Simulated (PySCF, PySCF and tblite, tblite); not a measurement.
# tetrahydrofuran-3-carboxylic acid (C5H8O3): a scan of pseudorotation

Aim: follow energy and NMR parameters of tetrahydrofuran-3-carboxylic acid (C5H8O3) (`O=C(O)[C@@H]1CCOC1`) along pseudorotation.

Programs: PySCF 2.14.0 with density-fitted response routines of our own, and tblite 0.8.0. All values are computed, except where a source is named. Atoms count from 0 throughout.

## (1) The starting structure

16 atoms, charge 0, multiplicity 1; geometry from: force field or distance geometry start.

Bonds of the start (Å): C1–C3 1.51, C1–O2 1.35, C3–C4 1.52, C3–C7 1.50, C3–H9 1.10, C4–C5 1.52, C4–H10 1.09, C4–H11 1.09, C5–H12 1.09, C5–H13 1.08, C5–O6 1.44, C7–H14 1.09, C7–H15 1.10, O0–C1 1.23, O2–H8 0.98, O6–C7 1.45.

## (2) GFN2-xTB relaxation, start minimum

What the job is given:

```
{"job": {"xc": "GFN2-xTB", "basis": "xTB", "kind": "relax"}, "charge": 0, "multiplicity": 1}
O      1.574000    -1.629100     0.334400
C      1.488200    -0.408300     0.230200
O      2.592200     0.304900    -0.087000
C      0.287800     0.462100     0.499900
C     -0.935500    -0.357000     0.889100
C     -1.520900    -0.713100    -0.470700
O     -1.226300     0.394100    -1.338100
C     -0.151300     1.165000    -0.753000
H      3.290300    -0.367700    -0.217200
H      0.562100     1.151800     1.309700
H     -0.740300    -1.238500     1.496600
H     -1.644200     0.283100     1.424700
H     -1.047400    -1.604900    -0.877900
H     -2.592100    -0.877800    -0.432400
H      0.624100     1.293500    -1.507200
H     -0.568400     2.151000    -0.512500
```

Run with:

```bash
OMP_NUM_THREADS=1 python ens_run.py task.json out
```

This one command runs the whole study; its stages follow in the order run.

The program printed:

```text
step      E/eV     max force
  0    -734.43269    2.038
  1    -734.48614    2.411
  2    -734.52530    0.525
  3    -734.53312    0.307
  4    -734.54810    0.224
  5    -734.55376    0.240
  6    -734.55828    0.208
  7    -734.56067    0.119
  8    -734.56191    0.069
  9    -734.56251    0.067
 10    -734.56303    0.075
 11    -734.56352    0.062
 12    -734.56392    0.052
 13    -734.56418    0.044
 14    -734.56438    0.044
 15    -734.56455    0.037
 16    -734.56468    0.029
 17    -734.56476    0.024
 18    -734.56485    0.030
 19    -734.56496    0.042
 20    -734.56509    0.039
 21    -734.56521    0.022
 22    -734.56528    0.016
 23    -734.56532    0.016
 24    -734.56537    0.018
 25    -734.56541    0.019
 26    -734.56545    0.017
 27    -734.56548    0.013
 28    -734.56551    0.014
 29    -734.56554    0.014
 30    -734.56557    0.018
 31    -734.56560    0.021
 32    -734.56565    0.022
 33    -734.56572    0.025
 34    -734.56579    0.026
 35    -734.56587    0.026
 36    -734.56599    0.025
 37    -734.56616    0.033
 38    -734.56642    0.046
 39    -734.56677    0.054
 40    -734.56723    0.062
 41    -734.56776    0.056
 42    -734.56836    0.055
 43    -734.56882    0.052
 44    -734.56866    0.128
 45    -734.56923    0.033
 46    -734.56932    0.027
 47    -734.56954    0.023
 48    -734.56966    0.028
 49    -734.56983    0.029
 50    -734.56994    0.027
 51    -734.57007    0.032
 52    -734.57025    0.041
 53    -734.57052    0.040
 54    -734.57085    0.054
 55    -734.57111    0.045
 56    -734.57146    0.050
 57    -734.57177    0.054
 58    -734.57224    0.045
 59    -734.57246    0.032
 60    -734.57266    0.033
 61    -734.57279    0.029
 62    -734.57296    0.036
 63    -734.57315    0.042
 64    -734.57337    0.050
 65    -734.57359    0.057
 66    -734.57386    0.049
 67    -734.57420    0.068
 68    -734.57468    0.073
 69    -734.57537    0.073
 70    -734.57629    0.095
 71    -734.57708    0.098
 72    -734.57518    0.247
 73    -734.57885    0.101
 74    -734.57993    0.092
 75    -734.57316    0.445
 76    -734.58245    0.056
 77    -734.58326    0.045
 78    -734.58223    0.219
 79    -734.58423    0.051
 80    -734.58460    0.059
 81    -734.58518    0.131
 82    -734.58579    0.080
 83    -734.58670    0.039
 84    -734.58783    0.034
 85    -734.58836    0.059
 86    -734.58867    0.055
 87    -734.58964    0.054
 88    -734.59029    0.045
 89    -734.59064    0.042
 90    -734.59055    0.067
 91    -734.59096    0.037
 92    -734.59109    0.031
 93    -734.59129    0.026
 94    -734.59148    0.026
 95    -734.59156    0.023
 96    -734.59169    0.015
 97    -734.59176    0.015
 98    -734.59179    0.015
 99    -734.59182    0.014
100    -734.59186    0.019
101    -734.59190    0.015
102    -734.59196    0.018
103    -734.59201    0.019
104    -734.59209    0.021
105    -734.59216    0.020
106    -734.59230    0.031
107    -734.59246    0.034
108    -734.59262    0.032
109    -734.59274    0.064
110    -734.59295    0.041
111    -734.59318    0.032
112    -734.59347    0.048
113    -734.59365    0.034
114    -734.59391    0.049
115    -734.59416    0.041
116    -734.59436    0.063
117    -734.59477    0.045
118    -734.59544    0.091
119    -734.59588    0.066
120    -734.59610    0.119
121    -734.59648    0.032
122    -734.59671    0.034
123    -734.59692    0.037
124    -734.59706    0.049
125    -734.59720    0.040
126    -734.59730    0.046
127    -734.59737    0.027
128    -734.59743    0.031
129    -734.59747    0.017
130    -734.59752    0.013
131    -734.59754    0.012
132    -734.59757    0.008
133    -734.59758    0.010
134    -734.59758    0.005
135    -734.59758    0.004
136    -734.59758    0.004
137    -734.59758    0.004
138    -734.59758    0.004
139    -734.59759    0.004
140    -734.59759    0.003
141    -734.59759    0.002
```

Gain 0.165 eV; displacement 0.61 Å root mean square.

## (3) Relaxed scan, pseudorotation

What the job is given:

```
{"job": {"xc": "GFN2-xTB", "basis": "xTB", "coordinate": [["phase", [3, 4, 5, 6, 7], 1]], "kind": "drive"}, "charge": 0, "multiplicity": 1}
O      1.827419    -1.461402     0.237555
C      1.631901    -0.284398     0.369408
O      2.624783     0.610627     0.434883
C      0.283988     0.388474     0.446209
C     -0.861216    -0.571850     0.801259
C     -1.821175    -0.451173    -0.396402
O     -1.521665     0.783977    -1.010765
C     -0.127626     0.912271    -0.956230
H      3.486946     0.171563     0.353297
H      0.352723     1.223812     1.144088
H     -0.490278    -1.589584     0.910098
H     -1.347532    -0.268262     1.726087
H     -1.648463    -1.272952    -1.105578
H     -2.873235    -0.434298    -0.113334
H      0.345391     0.293854    -1.735250
H      0.130442     1.958283    -1.116733
```

The program printed:

```text
point  coordinate     E/eV
  0     35.900     -734.59453
  1     53.900     -734.58911
  2     71.900     -734.58016
  3     90.000     -734.57169
  4    108.000     -734.56527
  5    126.000     -734.56290
  6    144.000     -734.56587
  7    162.100     -734.57718
  8    180.100     -734.58677
  9    198.000     -734.59393
 10    215.900     -734.58696
 11    233.900     -734.57564
 12    252.000     -734.56803
 13    270.000     -734.56454
 14    288.000     -734.56355
 15    306.000     -734.56625
 16    324.100     -734.57245
 17    342.100     -734.58148
 18    360.100     -734.59051
 19    378.000     -734.59729
```

The highest point is number 5, 0.7 kcal/mol above the first.

## (4) Shieldings, coordinate held at 0.1: BP86/pcSseg-1

What the job is given:

```
{"job": {"kind": "nmr", "xc": "BP86", "basis": "pcSseg-1", "every": 2, "pop": false}, "charge": 0, "multiplicity": 1}
O      1.696862    -1.562418     0.513571
C      1.559630    -0.375228     0.404790
O      2.583397     0.448158     0.145980
C      0.261078     0.389445     0.525302
C     -0.940005    -0.519789     0.815930
C     -1.697324    -0.511770    -0.516965
O     -1.458646     0.765537    -1.067902
C     -0.106241     1.059184    -0.828806
H      3.409400    -0.054189     0.055556
H      0.398554     1.148531     1.296941
H     -0.618770    -1.520625     1.096976
H     -1.557305    -0.100837     1.608510
H     -1.303983    -1.292247    -1.184002
H     -2.774973    -0.632760    -0.413629
H      0.522669     0.647693    -1.632553
H      0.006586     2.143104    -0.813123
```

The program printed:

```text
coarse grid: 13648 points
cycle   1  E = -420.6304462883  dE =  1.223e+00  |g| = 1.166e+00  |ddm| = 3.629e+00
cycle   2  E = -419.6481299528  dE =  9.823e-01  |g| = 2.505e+00  |ddm| = 3.280e+00
cycle   3  E = -420.8069062932  dE = -1.159e+00  |g| = 6.013e-01  |ddm| = 2.672e+00
cycle   4  E = -420.8740974576  dE = -6.719e-02  |g| = 1.692e-01  |ddm| = 4.880e-01
cycle   5  E = -420.8780210877  dE = -3.924e-03  |g| = 6.868e-02  |ddm| = 1.387e-01
cycle   6  E = -420.8790134674  dE = -9.924e-04  |g| = 1.963e-02  |ddm| = 7.265e-02
cycle   7  E = -420.8790858385  dE = -7.237e-05  |g| = 5.893e-03  |ddm| = 1.865e-02
cycle   8  E = -420.8790921369  dE = -6.298e-06  |g| = 1.758e-03  |ddm| = 5.286e-03
final grid: 132640 points
cycle   9  E = -420.9912347869  dE = -5.757e-05  |g| = 1.295e-02  |ddm| = 3.502e-02
cycle  10  E = -420.9911045395  dE =  1.302e-04  |g| = 2.944e-02  |ddm| = 2.952e-02
cycle  11  E = -420.9912606324  dE = -1.561e-04  |g| = 4.600e-03  |ddm| = 2.233e-02
cycle  12  E = -420.9912646421  dE = -4.010e-06  |g| = 7.124e-04  |ddm| = 3.213e-03
cycle  13  E = -420.9912647124  dE = -7.027e-08  |g| = 3.137e-04  |ddm| = 8.574e-04
cycle  14  E = -420.9912647405  dE = -2.813e-08  |g| = 4.156e-05  |ddm| = 3.402e-04
cycle  15  E = -420.9912647408  dE = -2.747e-10  |g| = 1.972e-05  |ddm| = 4.539e-05
converged SCF energy = -420.9912647408

GIAO shielding tensors (ppm)
atom      isotropic    diamagn.    paramagn.     s11        s22        s33       span
  0 O      -87.752     403.240    -490.992   -313.552   -210.156    260.452    574.005
  1 C        6.521     250.863    -244.341    -92.345     45.536     66.371    158.716
  2 O      118.248     391.025    -272.777    -22.180    138.866    238.058    260.239
  3 C      135.054     253.089    -118.035    101.681    141.501    161.982     60.301
  4 C      148.809     249.521    -100.712    120.667    158.484    167.277     46.610
  5 C      106.942     247.529    -140.587     62.279     97.178    161.370     99.091
  6 O      249.747     395.735    -145.988    168.277    234.997    345.968    177.691
  7 C      103.742     245.956    -142.214     57.482     93.058    160.687    103.206
  8 H       25.780      29.859      -4.079     19.988     23.276     34.075     14.087
  9 H       28.503      31.668      -3.165     24.617     27.287     33.605      8.988
 10 H       29.058      31.165      -2.107     24.789     27.730     34.654      9.865
 11 H       29.810      30.540      -0.730     24.822     27.670     36.938     12.116
 12 H       28.046      30.400      -2.354     22.999     27.438     33.700     10.701
 13 H       27.426      28.560      -1.134     23.052     26.133     33.092     10.040
 14 H       27.868      30.400      -2.532     22.240     28.919     32.443     10.203
 15 H       26.974      29.417      -2.442     22.513     26.567     31.843      9.330
```

Wall time 28 s (1 thread of Intel Xeon 6975P-C, shared host); peak memory 0.67 GiB.

Key values: HOMO -6.00 eV, LUMO -1.09 eV; dipole 1.35 D.

Orbitals, density, ELF and potential are computed afterwards from the orbital file.

Frontier orbitals at BP86/pcSseg-1, with the share of their density that lies nearest to each atom:

```tsv
orbital	energy (eV)	lies on
HOMO	-6.00	O6 66 %; H12, H14 about 9 % each
LUMO	-1.09	C1 44 %; O0 27 %; O2 10 %
```

ELF in a plane through or near 6 of the atoms.

Ten even steps from '0' (0.00) to '9' (1.00):
```
0000000000000000000000000000
0000000000000000000000000000
0000000000000000000000000000
0000000000000000000000000000
0000000012331079830000000000
0000000145663099960000000000
0000000136763099940000000000
0000000016761078741134100000
0000276224224245784799800000
0000689878268544854999920000
0000368427355520433999910000
0000014897004744675112200000
0000003674015218337300000000
0000001330015526778610000000
0000000000003641376400000000
0000000000002420022100000000
0000000000000100000000000000
0000000000000000000000000000
0000000000000000000000000000
0000000000000000000000000000
```
The map spans 11.9 Å across and 9.6 Å up, centred on the molecule. Atoms in the plane (x, y in Å): C1 (-1.5, 0.6), O2 (-2.6, -0.2), O6 (1.5, -1.3), C7 (0.1, -1.3), H10 (0.7, 1.9), H13 (2.9, 0.2).

On the surface of density 0.002 e/bohr³ the electrostatic potential runs from -1.42 V near O6 to 2.31 V near H8.

## (5) Shieldings, coordinate held at 71.9: BP86/pcSseg-1

What the job is given:

```
{"job": {"kind": "nmr", "xc": "BP86", "basis": "pcSseg-1", "every": 2, "pop": false}, "charge": 0, "multiplicity": 1}
O      2.061413    -1.274025     0.115187
C      1.702772    -0.168659     0.418014
O      2.547255     0.772135     0.853616
C      0.290885     0.347996     0.332423
C     -0.768097    -0.719741     0.619459
C     -1.957838    -0.281562    -0.249443
O     -1.484272     0.705742    -1.154367
C     -0.080119     0.721261    -1.116378
H      3.456650     0.432449     0.877168
H      0.183025     1.220291     0.979389
H     -0.385396    -1.688673     0.297579
H     -1.028796    -0.775542     1.673563
H     -2.377107    -1.126123    -0.808335
H     -2.756899     0.175076     0.342575
H      0.339096    -0.026705    -1.806569
H      0.255683     1.716426    -1.410163
```

The program printed:

```text
coarse grid: 13648 points
cycle   1  E = -420.6299594842  dE =  1.222e+00  |g| = 1.167e+00  |ddm| = 3.613e+00
cycle   2  E = -419.6494696878  dE =  9.805e-01  |g| = 2.508e+00  |ddm| = 3.249e+00
cycle   3  E = -420.8054720354  dE = -1.156e+00  |g| = 6.061e-01  |ddm| = 2.638e+00
cycle   4  E = -420.8736377728  dE = -6.817e-02  |g| = 1.732e-01  |ddm| = 4.909e-01
cycle   5  E = -420.8777581112  dE = -4.120e-03  |g| = 7.069e-02  |ddm| = 1.445e-01
cycle   6  E = -420.8788176532  dE = -1.060e-03  |g| = 1.945e-02  |ddm| = 7.504e-02
cycle   7  E = -420.8788869961  dE = -6.934e-05  |g| = 6.054e-03  |ddm| = 1.852e-02
cycle   8  E = -420.8788937829  dE = -6.787e-06  |g| = 1.760e-03  |ddm| = 5.414e-03
final grid: 132640 points
cycle   9  E = -420.9906860355  dE = -5.094e-05  |g| = 1.330e-02  |ddm| = 3.175e-02
cycle  10  E = -420.9905477954  dE =  1.382e-04  |g| = 3.021e-02  |ddm| = 2.956e-02
cycle  11  E = -420.9907133098  dE = -1.655e-04  |g| = 4.707e-03  |ddm| = 2.250e-02
cycle  12  E = -420.9907175848  dE = -4.275e-06  |g| = 7.357e-04  |ddm| = 3.275e-03
cycle  13  E = -420.9907176686  dE = -8.384e-08  |g| = 3.003e-04  |ddm| = 8.457e-04
cycle  14  E = -420.9907176895  dE = -2.084e-08  |g| = 4.722e-05  |ddm| = 3.324e-04
cycle  15  E = -420.9907176899  dE = -3.909e-10  |g| = 1.817e-05  |ddm| = 5.198e-05
converged SCF energy = -420.9907176899

GIAO shielding tensors (ppm)
atom      isotropic    diamagn.    paramagn.     s11        s22        s33       span
  0 O      -79.527     403.544    -483.071   -298.938   -217.569    277.927    576.865
  1 C        7.730     250.533    -242.803    -90.114     46.312     66.992    157.107
  2 O      108.393     389.740    -281.347    -37.558    127.449    235.287    272.845
  3 C      133.316     251.534    -118.217    107.266    136.501    156.183     48.917
  4 C      146.178     250.044    -103.866    112.861    155.135    170.537     57.676
  5 C      107.020     245.140    -138.119     60.567     96.197    164.296    103.729
  6 O      265.072     396.514    -131.441    165.961    251.906    377.350    211.389
  7 C      100.995     246.053    -145.058     59.338     97.123    146.524     87.186
  8 H       25.653      29.347      -3.694     19.646     23.445     33.869     14.222
  9 H       28.639      32.451      -3.812     24.887     27.164     33.868      8.981
 10 H       29.096      31.662      -2.566     24.725     28.312     34.251      9.526
 11 H       29.597      30.645      -1.048     25.888     27.372     35.531      9.643
 12 H       27.246      28.485      -1.240     22.856     26.237     32.645      9.789
 13 H       27.335      28.833      -1.498     22.676     26.051     33.278     10.602
 14 H       27.907      30.752      -2.844     23.137     27.903     32.682      9.545
 15 H       27.152      29.463      -2.310     22.971     27.000     31.486      8.514
```

Wall time 24 s (1 thread of Intel Xeon 6975P-C, shared host); peak memory 0.62 GiB.

Key values: HOMO -5.87 eV, LUMO -1.15 eV; dipole 1.60 D.

## (6) Shieldings, coordinate held at 144: BP86/pcSseg-1

What the job is given:

```
{"job": {"kind": "nmr", "xc": "BP86", "basis": "pcSseg-1", "every": 2, "pop": false}, "charge": 0, "multiplicity": 1}
O      2.045865    -1.298344     0.094826
C      1.684625    -0.197891     0.408839
O      2.526784     0.735628     0.867621
C      0.271325     0.324100     0.324985
C     -0.776669    -0.750173     0.625431
C     -1.938249    -0.298320    -0.255462
O     -1.339487     0.179537    -1.441419
C     -0.075548     0.728536    -1.131307
H      3.435150     0.393240     0.896004
H      0.174751     1.184357     0.989472
H     -0.398800    -1.716467     0.288444
H     -1.039107    -0.806227     1.678962
H     -2.621452    -1.102934    -0.528611
H     -2.506339     0.506336     0.236556
H      0.647559     0.323162    -1.847178
H     -0.099857     1.820024    -1.236155
```

The program printed:

```text
coarse grid: 13648 points
cycle   1  E = -420.6276145075  dE =  1.224e+00  |g| = 1.171e+00  |ddm| = 3.605e+00
cycle   2  E = -419.5980398023  dE =  1.030e+00  |g| = 2.551e+00  |ddm| = 3.270e+00
cycle   3  E = -420.8027620710  dE = -1.205e+00  |g| = 6.159e-01  |ddm| = 2.693e+00
cycle   4  E = -420.8732597945  dE = -7.050e-02  |g| = 1.753e-01  |ddm| = 4.999e-01
cycle   5  E = -420.8774683956  dE = -4.209e-03  |g| = 7.103e-02  |ddm| = 1.409e-01
cycle   6  E = -420.8785319639  dE = -1.064e-03  |g| = 2.010e-02  |ddm| = 7.289e-02
cycle   7  E = -420.8786086117  dE = -7.665e-05  |g| = 5.959e-03  |ddm| = 1.858e-02
cycle   8  E = -420.8786151727  dE = -6.561e-06  |g| = 1.863e-03  |ddm| = 5.483e-03
final grid: 132640 points
cycle   9  E = -420.9902422078  dE = -5.130e-05  |g| = 1.341e-02  |ddm| = 3.552e-02
cycle  10  E = -420.9901012948  dE =  1.409e-04  |g| = 3.051e-02  |ddm| = 2.952e-02
cycle  11  E = -420.9902697578  dE = -1.685e-04  |g| = 4.806e-03  |ddm| = 2.261e-02
cycle  12  E = -420.9902742257  dE = -4.468e-06  |g| = 7.392e-04  |ddm| = 3.416e-03
cycle  13  E = -420.9902743123  dE = -8.663e-08  |g| = 2.919e-04  |ddm| = 8.005e-04
cycle  14  E = -420.9902743318  dE = -1.951e-08  |g| = 5.105e-05  |ddm| = 3.064e-04
cycle  15  E = -420.9902743323  dE = -5.024e-10  |g| = 1.695e-05  |ddm| = 6.050e-05
converged SCF energy = -420.9902743323

GIAO shielding tensors (ppm)
atom      isotropic    diamagn.    paramagn.     s11        s22        s33       span
  0 O      -73.416     403.455    -476.872   -278.899   -215.937    274.588    553.487
  1 C        5.199     250.415    -245.217    -94.895     44.218     66.273    161.168
  2 O      107.299     390.022    -282.723    -36.176    125.140    232.933    269.109
  3 C      134.664     252.069    -117.405    108.972    136.018    159.003     50.032
  4 C      143.688     248.631    -104.943    115.610    153.558    161.897     46.287
  5 C      104.856     246.868    -142.013     58.514     98.550    157.503     98.989
  6 O      263.841     396.657    -132.816    170.884    248.466    372.172    201.288
  7 C      102.056     244.585    -142.529     58.001     94.477    153.689     95.688
  8 H       25.664      29.443      -3.780     19.641     23.440     33.911     14.269
  9 H       28.529      32.718      -4.189     25.290     26.749     33.549      8.260
 10 H       29.166      31.211      -2.045     24.824     28.273     34.400      9.576
 11 H       29.729      30.412      -0.683     26.012     27.460     35.715      9.702
 12 H       27.208      28.294      -1.086     23.182     25.749     32.694      9.512
 13 H       27.661      29.631      -1.971     22.739     26.273     33.970     11.231
 14 H       27.488      30.035      -2.547     23.069     27.359     32.035      8.965
 15 H       27.155      29.487      -2.331     22.254     27.178     32.034      9.779
```

It took 24 s on 1 thread of Intel Xeon 6975P-C, shared host; peak memory 0.62 GiB.

This run: HOMO -5.83 eV, LUMO -1.11 eV; dipole 2.24 D.

(Part 1 of 4 ends here.)
